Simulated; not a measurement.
# LiBe4N3: what a guessed cell relaxes into, part 3 of 3

Where does this trial cell of LiBe4N3 go when cell and atoms are let free?

DFT PBE, scalar-relativistic, plane waves, PAW. Earlier steps stand in the parts before.

**5. Full relaxation**

The end of the coarse run is made exact in the group found at a tolerance of 0.06 Å and reduced to its primitive cell.

input.yaml reads:

```yaml
crystal:
  lattice:
    - [2.9946660777, 0.0, 0.0]
    - [0.0, 2.9946660777, 0.0]
    - [0.0, 0.0, 7.0293740219]
  atoms:
    - { symbol: Li, position: [0.0, 0.0, 0.0] }
    - { symbol: Be, position: [0.0, 0.5, 0.3384343008] }
    - { symbol: Be, position: [0.5, 0.0, 0.3384343008] }
    - { symbol: Be, position: [0.0, 0.5, 0.6615656992] }
    - { symbol: Be, position: [0.5, 0.0, 0.6615656992] }
    - { symbol: "N", position: [0.0, 0.0, 0.5] }
    - { symbol: "N", position: [0.5, 0.5, 0.2363008971] }
    - { symbol: "N", position: [0.5, 0.5, 0.7636991029] }
basis:
  ecutwfc: 420
kpoints:
  mp_grid: { grid: [10, 10, 4] }
hamiltonian:
  xc: pbe
scf:
  occupations: { method: gaussian, width: 0.02 }
output:
  forces: true
  stress: true
  eigenvalues: true
  write_density: true
  write_potential: true
  elf: true
  volumetric_format: npy
relax:
  adjacent_minimum: "off"
  f_tol: 0.01
  max_steps: 80
  cell: { stress_tol: 0.05 }
```

The run is started by

```bash
dft run input.yaml --threads 1 --pin off --max-ram 2048MiB --backend cpu --events-out ev --progress --plain --runs-dir out
```

The log of the run:

```text
Warning: RAYON_NUM_THREADS=1 ignored (pool sized by the plan → 1); use --threads N
Engine: dft, x86_64-unknown-linux-gnu
Pseudopotentials: kind: paw
Pseudopotential: Li, paw, valence charge 3, recommended cutoff 420 eV (normal), Li.paw
Pseudopotential: Be, paw, valence charge 2, recommended cutoff 420 eV (normal), Be.paw
Pseudopotential: N, paw, valence charge 5, recommended cutoff 420 eV (normal), N.paw
Functional definition: PBE
  parameter kappa = 0.804
  parameter beta = 0.06672455060314922
  exchange = pbe_x(kappa = kappa, mu = beta*pi^2/3)
  correlation = pbe_c(beta = beta)
Crystal: 8 atoms, lattice volume = 63.040 Å³
Basis set: ecut = 420 eV, 1215 PW (Γ), exchange–correlation on 48×48×96 points (8 copies of the dense FFT grid, shifted against one another)
Bands: 21, of which v1, the nominal top of the filled ones, is band 13 counted from 1 (12 counted from 0)
Symmetry: 16 space group operations
Space group: P4/mmm (ITA 123), of the structure as read, at distance tolerance 4.0e-5 Å
k-points: 63 of 400
Non-local potential: Li, projectors of the file, l = 0: 3, l = 1: 2, l = 2: 1
Non-local potential: Be, projectors of the file, l = 0: 2, l = 1: 2, l = 2: 1
Non-local potential: N, projectors of the file, l = 0: 2, l = 1: 2, l = 2: 1
PAW form: soft (Blöchl's): semilocal exchange-correlation on the pseudo side does not see the compensation charge
PAW one-centre angular grid: Li, 110 points (default); XC on 64 Gauss nodes
PAW one-centre angular grid: Be, 110 points (default); XC on 64 Gauss nodes
PAW one-centre angular grid: N, 110 points (default); XC on 64 Gauss nodes
Initial density: superposition of atomic densities (neutral atoms: chi_scale 0, normalization atom), corrected by the library's trained network
Initial wavefunctions: pseudopotential atomic-orbital guess
Functional: x = pbe(κ = 0.804, μ = 0.2195149727645171), c = pbe(β = 0.06672455060314922)
SCF iter   1: F=—  HF=-1734.322675 eV  |F-HF|=—  |Δ(HF+E_count)|=         —  Δρ=6.74e-3  dr2=1.02e-1  ethr=1.77e-3  ⟨swp⟩=6.1  Hψ=7523  notcnv=0  defer=3
preconditioner: auto → none  [insulator: Δε(μ)=2.100 eV  Ē_g=13.953 eV  σ=0.020 eV  W_gap=1.00  n_scr=16 (ndim 8)  ℏωp=22.9 eV  f_vac=0.000  D(μ)=0.00/eV (n_scr^D=0)  ε∞_Penn≈3.7]
SCF iter   2: F=—  HF=-1734.299093 eV  |F-HF|=—  |Δ(HF+E_count)|=   2.36e-2  Δρ=2.69e-3  dr2=5.72e-3  ethr=3.94e-4  ⟨swp⟩=2.2  Hψ=2448  notcnv=0  defer=170
SCF iter   3: F=—  HF=-1734.297458 eV  |F-HF|=—  |Δ(HF+E_count)|=   1.64e-3  Δρ=1.01e-3  dr2=5.28e-4  ethr=2.20e-5  ⟨swp⟩=2.0  Hψ=2034  notcnv=0  defer=170
SCF iter   4: F=—  HF=-1734.297321 eV  |F-HF|=—  |Δ(HF+E_count)|=   1.37e-4  Δρ=2.95e-4  dr2=3.10e-5  ethr=2.03e-6  ⟨swp⟩=2.6  Hψ=1811  notcnv=0  defer=170
SCF iter   5: F=—  HF=-1734.297221 eV  |F-HF|=—  |Δ(HF+E_count)|=   9.96e-5  Δρ=4.07e-5  dr2=4.41e-7  ethr=1.19e-7  ⟨swp⟩=2.7  Hψ=1934  notcnv=0  defer=170
SCF iter   6: F=-1734.297222 eV  HF=-1734.297222 eV  |F-HF|=7.83e-9  |Δ(HF+E_count)|=   3.88e-7  Δρ=4.97e-6  dr2=8.43e-9  ethr=3.85e-10  ⟨swp⟩=13.1  Hψ=8987  notcnv=0
SCF 1 converged in 6 iterations: F = -1734.297222 eV  dr2 = 8.43e-9
relax step   1: F+E_penalty+E_count = -1734.29722188 eV  Δ(F+E_penalty+E_count) = +0.000e0 eV  max|allowed force component| = 5.090e-4 eV/Å  Δτ_max = 0.0000 Å  P = -0.239 GPa  Ω = 63.040 Å³  (6 SCF iters, dr2 threshold 1.00e-7 eV, accepted)
Crystal: 8 atoms, lattice volume = 62.984 Å³
Initial density: handed on by an earlier stage of this run
Initial wavefunctions: those handed on with the density
iter 1 solved again at ethr=8.49e-8 eV; its pass at ethr=3.10e-3 eV (dr2=2.21e-5 eV) is discarded
SCF iter   1: F=—  HF=-1734.297561 eV  |F-HF|=—  |Δ(HF+E_count)|=         —  Δρ=1.61e-4  dr2=2.53e-5  ethr=8.49e-8  ⟨swp⟩=2.1  Hψ=6895  notcnv=0
preconditioner: auto → none  [insulator: Δε(μ)=2.016 eV  Ē_g=13.985 eV  σ=0.020 eV  W_gap=1.00  n_scr=16 (ndim 8)  ℏωp=22.9 eV  f_vac=0.000  D(μ)=0.00/eV (n_scr^D=0)  ε∞_Penn≈3.7]
SCF iter   2: F=—  HF=-1734.297458 eV  |F-HF|=—  |Δ(HF+E_count)|=   1.04e-4  Δρ=4.67e-5  dr2=1.77e-6  ethr=8.49e-8  ⟨swp⟩=2.0  Hψ=1758  notcnv=0
iter 3 did not close the SCF: its close was put off for the readings that it lacked (scf_convergence_deferred on its scf_iter line)
SCF iter   3: F=-1734.297457 eV  HF=-1734.297457 eV  |F-HF|=7.97e-8  |Δ(HF+E_count)|=   3.58e-7  Δρ=2.18e-5  dr2=2.79e-7  ethr=6.81e-9  ⟨swp⟩=2.2  Hψ=1719  notcnv=0
iter 4 did not close the SCF: its close was put off for the readings that it lacked (scf_convergence_deferred on its scf_iter line)
SCF iter   4: F=-1734.297457 eV  HF=-1734.297457 eV  |F-HF|=2.11e-10  |Δ(HF+E_count)|=   2.63e-8  Δρ=3.88e-6  dr2=8.69e-9  ethr=1.07e-9  ⟨swp⟩=2.5  Hψ=2027  notcnv=0
iter 5 did not close the SCF: its close was put off for the readings that it lacked (scf_convergence_deferred on its scf_iter line)
SCF iter   5: F=-1734.297457 eV  HF=-1734.297457 eV  |F-HF|=1.49e-10  |Δ(HF+E_count)|=   1.58e-9  Δρ=8.01e-7  dr2=2.30e-10  ethr=3.34e-11  ⟨swp⟩=2.4  Hψ=1806  notcnv=0
SCF iter   6: F=-1734.297457 eV  HF=-1734.297457 eV  |F-HF|=2.27e-12  |Δ(HF+E_count)|=  1.78e-10  Δρ=7.92e-8  dr2=2.38e-12  ethr=1.00e-12  ⟨swp⟩=4.1  Hψ=5789  notcnv=0
SCF 2 converged in 6 iterations: F = -1734.297457 eV  dr2 = 2.38e-12
relax step   2: F+E_penalty+E_count = -1734.29745738 eV  Δ(F+E_penalty+E_count) = -2.355e-4 eV  max|allowed force component| = 2.833e-3 eV/Å  Δτ_max = 0.0010 Å  P = -0.127 GPa  Ω = 62.984 Å³  energy of the carried Pulay correction = +1.462e-4 eV  (6 SCF iters, dr2 threshold 3.08e-7 eV, accepted)
Crystal: 8 atoms, lattice volume = 62.939 Å³
iter 1 solved again at ethr=3.43e-8 eV; its pass at ethr=3.10e-3 eV (dr2=8.91e-6 eV) is discarded
SCF iter   1: F=—  HF=-1734.297697 eV  |F-HF|=—  |Δ(HF+E_count)|=         —  Δρ=1.06e-4  dr2=8.50e-6  ethr=3.43e-8  ⟨swp⟩=2.6  Hψ=6849  notcnv=0
preconditioner: auto → none  [insulator: Δε(μ)=2.019 eV  Ē_g=13.992 eV  σ=0.020 eV  W_gap=1.00  n_scr=16 (ndim 8)  ℏωp=22.9 eV  f_vac=0.000  D(μ)=0.00/eV (n_scr^D=0)  ε∞_Penn≈3.7]
SCF iter   2: F=—  HF=-1734.297596 eV  |F-HF|=—  |Δ(HF+E_count)|=   1.01e-4  Δρ=3.38e-5  dr2=7.83e-7  ethr=3.27e-8  ⟨swp⟩=2.7  Hψ=1945  notcnv=0
iter 3 did not close the SCF: its close was put off for the readings that it lacked (scf_convergence_deferred on its scf_iter line)
SCF iter   3: F=-1734.297596 eV  HF=-1734.297596 eV  |F-HF|=2.65e-10  |Δ(HF+E_count)|=   1.46e-7  Δρ=7.60e-6  dr2=2.82e-8  ethr=3.01e-9  ⟨swp⟩=2.5  Hψ=2085  notcnv=0
iter 4 did not close the SCF: its close was put off for the readings that it lacked (scf_convergence_deferred on its scf_iter line)
SCF iter   4: F=-1734.297596 eV  HF=-1734.297596 eV  |F-HF|=5.49e-10  |Δ(HF+E_count)|=   3.95e-9  Δρ=1.06e-6  dr2=1.16e-9  ethr=1.08e-10  ⟨swp⟩=2.6  Hψ=2023  notcnv=0
iter 5 did not close the SCF: its close was put off for the readings that it lacked (scf_convergence_deferred on its scf_iter line)
SCF iter   5: F=-1734.297596 eV  HF=-1734.297596 eV  |F-HF|=1.90e-10  |Δ(HF+E_count)|=  1.86e-11  Δρ=5.23e-7  dr2=2.77e-10  ethr=4.48e-12  ⟨swp⟩=2.0  Hψ=1926  notcnv=0
SCF iter   6: F=-1734.297596 eV  HF=-1734.297596 eV  |F-HF|=6.37e-12  |Δ(HF+E_count)|=  4.32e-11  Δρ=1.57e-7  dr2=1.76e-11  ethr=1.07e-12  ⟨swp⟩=4.2  Hψ=5627  notcnv=0
SCF 3 converged in 6 iterations: F = -1734.297596 eV  dr2 = 1.76e-11
relax step   3: F+E_penalty+E_count = -1734.29759632 eV  Δ(F+E_penalty+E_count) = -1.389e-4 eV  max|allowed force component| = 2.172e-3 eV/Å  Δτ_max = 0.0004 Å  P = +0.000 GPa  Ω = 62.939 Å³  energy of the carried Pulay correction = +2.635e-4 eV  (6 SCF iters, accepted)
Initial wavefunctions: pseudopotential atomic-orbital guess (no wavefunctions were taken with the density)
iter 1 solved again at ethr=8.33e-7 eV; its pass at ethr=3.10e-3 eV (dr2=2.16e-4 eV) is discarded
SCF iter   1: F=—  HF=-1734.297420 eV  |F-HF|=—  |Δ(HF+E_count)|=         —  Δρ=8.97e-6  dr2=7.65e-9  ethr=8.33e-7  ⟨swp⟩=3.0  Hψ=10718  notcnv=0
eigensolver tolerance schedule: the retry pair's looser diagonalisation over-reported the residual by 28298.54 of it (diagonalisation noise at an unbounded share of the residual, at the tolerance the schedule requests for it); recorded, not acted on — ethr = c·dr2/N_el stays at c = 1.0e-1
preconditioner: auto → none  [insulator: Δε(μ)=2.018 eV  Ē_g=13.991 eV  σ=0.020 eV  W_gap=1.00  n_scr=16 (ndim 8)  ℏωp=22.9 eV  f_vac=0.000  D(μ)=0.00/eV (n_scr^D=0)  ε∞_Penn≈3.7]
SCF iter   2: F=—  HF=-1734.297322 eV  |F-HF|=—  |Δ(HF+E_count)|=   9.81e-5  Δρ=4.85e-6  dr2=2.13e-9  ethr=2.94e-11  ⟨swp⟩=3.1  Hψ=2841  notcnv=0
SCF iter   3: F=—  HF=-1734.297322 eV  |F-HF|=—  |Δ(HF+E_count)|=   6.92e-9  Δρ=1.45e-6  dr2=3.42e-10  ethr=8.17e-12  ⟨swp⟩=2.4  Hψ=1958  notcnv=0
iter 4 did not close the SCF: its close was put off for the readings that it lacked (scf_convergence_deferred on its scf_iter line)
SCF iter   4: F=-1734.297322 eV  HF=-1734.297322 eV  |F-HF|=7.50e-12  |Δ(HF+E_count)|=  7.07e-10  Δρ=2.24e-7  dr2=2.86e-11  ethr=1.32e-12  ⟨swp⟩=2.0  Hψ=1981  notcnv=0
iter 5 did not close the SCF: its close was put off for the readings that it lacked (scf_convergence_deferred on its scf_iter line)
SCF iter   5: F=-1734.297322 eV  HF=-1734.297322 eV  |F-HF|=1.36e-12  |Δ(HF+E_count)|=  4.55e-12  Δρ=7.56e-8  dr2=1.64e-12  ethr=1.00e-12  ⟨swp⟩=1.0  Hψ=1323  notcnv=0
iter 6 did not close the SCF: its close was put off for the readings that it lacked (scf_convergence_deferred on its scf_iter line)
SCF iter   6: F=-1734.297322 eV  HF=-1734.297322 eV  |F-HF|=2.27e-13  |Δ(HF+E_count)|=  1.59e-12  Δρ=2.27e-8  dr2=1.47e-13  ethr=1.00e-12  ⟨swp⟩=1.0  Hψ=1323  notcnv=0
iter 7 did not close the SCF: its close was put off for the readings that it lacked (scf_convergence_deferred on its scf_iter line)
SCF iter   7: F=-1734.297322 eV  HF=-1734.297322 eV  |F-HF|=2.27e-13  |Δ(HF+E_count)|=  2.27e-13  Δρ=4.09e-9  dr2=8.42e-15  ethr=1.00e-12  ⟨swp⟩=1.0  Hψ=1323  notcnv=0
SCF iter   8: F=-1734.297322 eV  HF=-1734.297322 eV  |F-HF|=2.27e-13  |Δ(HF+E_count)|=    0.00e0  Δρ=9.13e-10  dr2=1.89e-16  ethr=1.00e-12  ⟨swp⟩=2.5  Hψ=3755  notcnv=0
SCF 4 converged in 8 iterations: F = -1734.297322 eV  dr2 = 1.89e-16
relax step   4: F+E_penalty+E_count = -1734.29732225 eV  Δ(F+E_penalty+E_count) = +2.741e-4 eV  max|allowed force component| = 2.202e-3 eV/Å  Δτ_max = 0.0000 Å  P = -0.007 GPa  Ω = 62.939 Å³  stress off target by 1.12e-2 GPa  SCF on the basis re-selected at this cell (its energy is not comparable with the rows above)  (8 SCF iters)
basis re-selected at this cell: Δ(F+E_penalty+E_count) = +2.741e-4 eV, ΔP = -0.007 GPa vs the last step (what re-selecting the basis moved, of the pressure what is left beyond the Pulay correction that the steps carried, after the strain that the cell walked since its last selection, with what the two solves' SCF thresholds leave and, on support functions, any second-order correction that the steps lacked; it is no measure of the basis error at this ecutwfc). This SCF's stress stands 1.12e-2 GPa from its target on what of the cell is left free (relax.cell.stress_tol is 5.00e-2 GPa) and its largest allowed force component is 2.20e-3 eV/Å (relax.f_tol is 1.00e-2 eV/Å): within both
SCF converged after 8 iterations
Free energy (F): -1734.297322 eV
Harris-Foulkes:  -1734.297322 eV  (|F-HF|=2.27e-13)
Internal energy: -1734.297322 eV  (E = F + TS)
E sigma→0 (E₀):  -1734.297322 eV
Fermi energy:    7.393189 eV
--- Per-component energies (eV) ---
  E_band       = -75.354329
  E_kinetic    = 507.910133
  E_local      = -910.428797  (includes V_loc(G=0)·N_el)
  E_nonlocal   = 121.553879
  E_hartree    = 306.702684
  E_xc         = -274.097824
  E_vxc        = -331.420125  (∫ρ·V_xc dr)
  E_paw        = -641.764933  (= ΣΔE_a)
  E_vpaw       = -76.375079  (= ΣTr[D̂ρ^β])
  E_aug_tail   = 0.000292  (compensation charges beyond the density's cutoff)
  E_ewald      = -844.172756
  E_smearing   = -0.000000  (= −TS)
  E_closure    = 0.000000  (closes the sum)
  Σ components = -1734.297322   (vs F -1734.297322, Δ=0.00e0)
--- Forces (eV/Å), atoms counted from 1 ---
  atom   1  Li     0.00000000    -0.00000000     0.00000000
  atom   2  Be     0.00000000    -0.00000000    -0.00220193
  atom   3  Be    -0.00000000     0.00000000    -0.00220193
  atom   4  Be    -0.00000000     0.00000000     0.00220193
  atom   5  Be     0.00000000    -0.00000000     0.00220193
  atom   6  N      0.00000000     0.00000000     0.00000000
  atom   7  N     -0.00000000    -0.00000000     0.00067130
  atom   8  N      0.00000000     0.00000000    -0.00067130
  max |Σ_I F_I| component: 2.22e-16 eV/Å
--- Stress (GPa, compression-positive) ---
       -0.004801      -0.000000       0.000000
       -0.000000      -0.004801       0.000000
        0.000000       0.000000      -0.011199
  P = ⅓ Tr σ = -0.0069 GPa (-0.069 kbar)
--- Band table (eV; the first three rows and the last of 63) ---
  k-point 0: bands = ["-39.4163", "-10.3649", "-8.0556", "-7.0526", "1.5647", "1.6931", "1.6931", "3.3414", "3.5070", "3.5070", "5.5892", "5.6058", "5.6058", "10.0692", "10.9791", "12.0679", "12.8798", "15.7151", "16.1592", "16.1592", "16.4067"]
  k-point 1: bands = ["-39.4163", "-10.3595", "-8.1048", "-6.9961", "1.4225", "1.7016", "1.7016", "3.4801", "3.4801", "3.6862", "5.2113", "5.6324", "5.6324", "10.3062", "11.2797", "12.1138", "12.8862", "15.0817", "16.0855", "16.0855", "16.3214"]
  k-point 2: bands = ["-39.4163", "-10.3540", "-8.1499", "-6.9439", "1.3019", "1.7098", "1.7098", "3.4533", "3.4533", "4.3186", "4.5446", "5.6585", "5.6585", "10.3883", "12.0205", "12.0687", "12.8925", "14.2281", "16.0176", "16.0176", "16.2498"]
  k-point 62: bands = ["-39.4022", "-8.1720", "-7.2909", "-7.1272", "-0.0157", "-0.0157", "0.4744", "2.1473", "2.1473", "3.0702", "3.0702", "4.2936", "4.7279", "8.4019", "11.8969", "13.0608", "13.0608", "13.5487", "17.2035", "17.2035", "18.5119"]
--- Relaxed structure (3 steps of the walk, 3 accepted, 1 SCFs on fresh bases) ---
  F+E_penalty+E_count = -1734.29732225 eV   max|allowed force component| = 2.202e-3 eV/Å   (the final SCF, on the basis selected at the relaxed cell)
  cell:  # Å, volume = 62.9393 Å³
    - [2.992221350010756, 2.445465371653393e-34, 1.1502744525925218e-33]
    - [2.807756537824266e-34, 2.992221350010756, -2.8954989296312744e-34]
    - [2.700037047642788e-33, -6.7965991627425495e-34, 7.029664881149375]
  atoms:
    - { symbol: Li, position: [5.166118124425171e-34, 1.8527385664790034e-36, 7.711939705496356e-21] }
    - { symbol: Be, position: [1.6917622770482746e-34, 0.5, 0.33843647309277153] }
    - { symbol: Be, position: [0.5, -1.6235014218129551e-35, 0.33843647309277153] }
    - { symbol: Be, position: [-3.3929060057361357e-34, 0.5, 0.6615635269072284] }
    - { symbol: Be, position: [0.5, -1.6235014218129605e-35, 0.6615635269072284] }
    - { symbol: N, position: [-7.460020435579117e-35, -9.954544501251609e-36, 0.5] }
    - { symbol: N, position: [0.5, 0.5, 0.23615692573049285] }
    - { symbol: N, position: [0.5, 0.5, 0.763843074269507] }
```

It took 12 s on 1 thread of Intel Xeon 6975P-C (Granite Rapids), shared host; peak memory 0.42 GiB.

Relaxation path:

| step | energy from step 1 (eV/cell) | largest force component (eV/Å) | pressure (GPa) | volume (Å³) |
| --- | --- | --- | --- | --- |
| 1 | 0.0000 | 0.0005 | -0.24 | 63.04 |
| 2 | -0.0002 | 0.0028 | -0.13 | 62.98 |
| 3 | -0.0004 | 0.0022 | 0.00 | 62.94 |
| 4 | -0.0001 | 0.0022 | -0.01 | 62.94 |

Step 1 is the start. Step 4 repeats the geometry before it on a plane-wave basis chosen anew for that cell, so its energy need not be comparable with the rows above.

|  | before | after | change |
| --- | --- | --- | --- |
| a (Å) | 2.995 | 2.992 | -0.1 % |
| b (Å) | 2.995 | 2.992 | -0.1 % |
| c (Å) | 7.029 | 7.030 | 0.0 % |
| volume (Å³/atom) | 7.88 | 7.87 | -0.2 % |
| shortest distance (Å) | 1.661 | 1.660 | 0.0 % |
| space group (0.01 Å) | P4/mmm | P4/mmm | same |

Forces and stress were held to the start's 16 operations: a distortion of lower symmetry was not tested.

Density in a lattice plane of the grid's cell (edges 2.99 and 7.03 Å, at 0.000 of the third edge), which holds Li and Be and N.

Values in e/Å³, 12 rows by 6 columns:
```
0.38 0.07 0.04 0.05 0.04 0.07
0.04 0.06 0.10 0.12 0.10 0.06
0.08 0.11 0.18 0.22 0.18 0.11
0.26 0.24 0.19 0.07 0.19 0.24
1.72 0.97 0.37 0.20 0.37 0.97
3.51 2.33 0.47 0.22 0.47 2.33
1.72 0.97 0.37 0.20 0.37 0.97
0.26 0.24 0.19 0.07 0.19 0.24
0.08 0.11 0.18 0.22 0.18 0.11
0.04 0.06 0.10 0.12 0.10 0.06
0.38 0.07 0.04 0.05 0.04 0.07
9.42 1.38 0.03 0.03 0.03 1.38
```
Columns run along the first of these edges and rows up along the second, over one cell in 6 and 12 even steps from the bottom left corner. Atoms in the plane (fractional): Li at (0.00, 0.00), Be at (0.50, 0.34), Be at (0.50, 0.66), N at (1.00, 0.50).

ELF in the same plane.

Values, 12 rows by 6 columns:
```
0.37 0.02 0.04 0.06 0.04 0.02
0.02 0.07 0.13 0.15 0.13 0.07
0.08 0.11 0.13 0.09 0.13 0.11
0.42 0.31 0.04 0.01 0.04 0.31
0.79 0.81 0.59 0.07 0.59 0.81
0.00 0.72 0.69 0.26 0.69 0.72
0.79 0.81 0.59 0.07 0.59 0.81
0.42 0.31 0.04 0.01 0.04 0.31
0.08 0.11 0.13 0.09 0.13 0.11
0.02 0.07 0.13 0.15 0.13 0.07
0.37 0.02 0.04 0.06 0.04 0.02
1.00 0.69 0.02 0.03 0.02 0.69
```
Columns run along the first of these edges and rows up along the second, over one cell in 6 and 12 even steps from the bottom left corner. Atoms in the plane (fractional): Li at (0.00, 0.00), Be at (0.50, 0.34), Be at (0.50, 0.66), N at (1.00, 0.50).

Both are smooth fields of the valence electrons: close to the nuclei they are not physical.

The highest ELF values outside the cores: 0.86 beside N, off the lines to its neighbours, 0.7 Å from N; 0.85 on the N–Be line, 0.8 Å from N; 0.84 in the shell around N, 0.7 Å from N.

**6. What came out**

This closing draws on all 3 parts. Changes of volume or cell count from the first structure of part 1.

```
                                                              quantity                                                                      value
                                symmetry at the end (tolerance 0.02 Å)                                               space group P4/mmm (No. 123)
                                                     conventional cell  a = 2.992 Å, b = 2.992 Å, c = 7.030 Å, α = 90.00°, β = 90.00°, γ = 90.00°
                                                                volume                                                               7.87 Å³/atom
energy over the elements (uncorrected; H, N, O, F and Cl as molecules)                                                              -0.81 eV/atom
                                                       gap on the mesh                                                                    2.02 eV
```

The space group P4/mmm (No. 123) is kept, and the volume per atom shrinks by 27.2 % from the first guess. It lies below the elements, which doesn't yet make it stable: competing phases were not computed in this session. No finished test with a distortion of lower symmetry is shown, so the end may be a saddle point. Other magnetic orders were not searched.
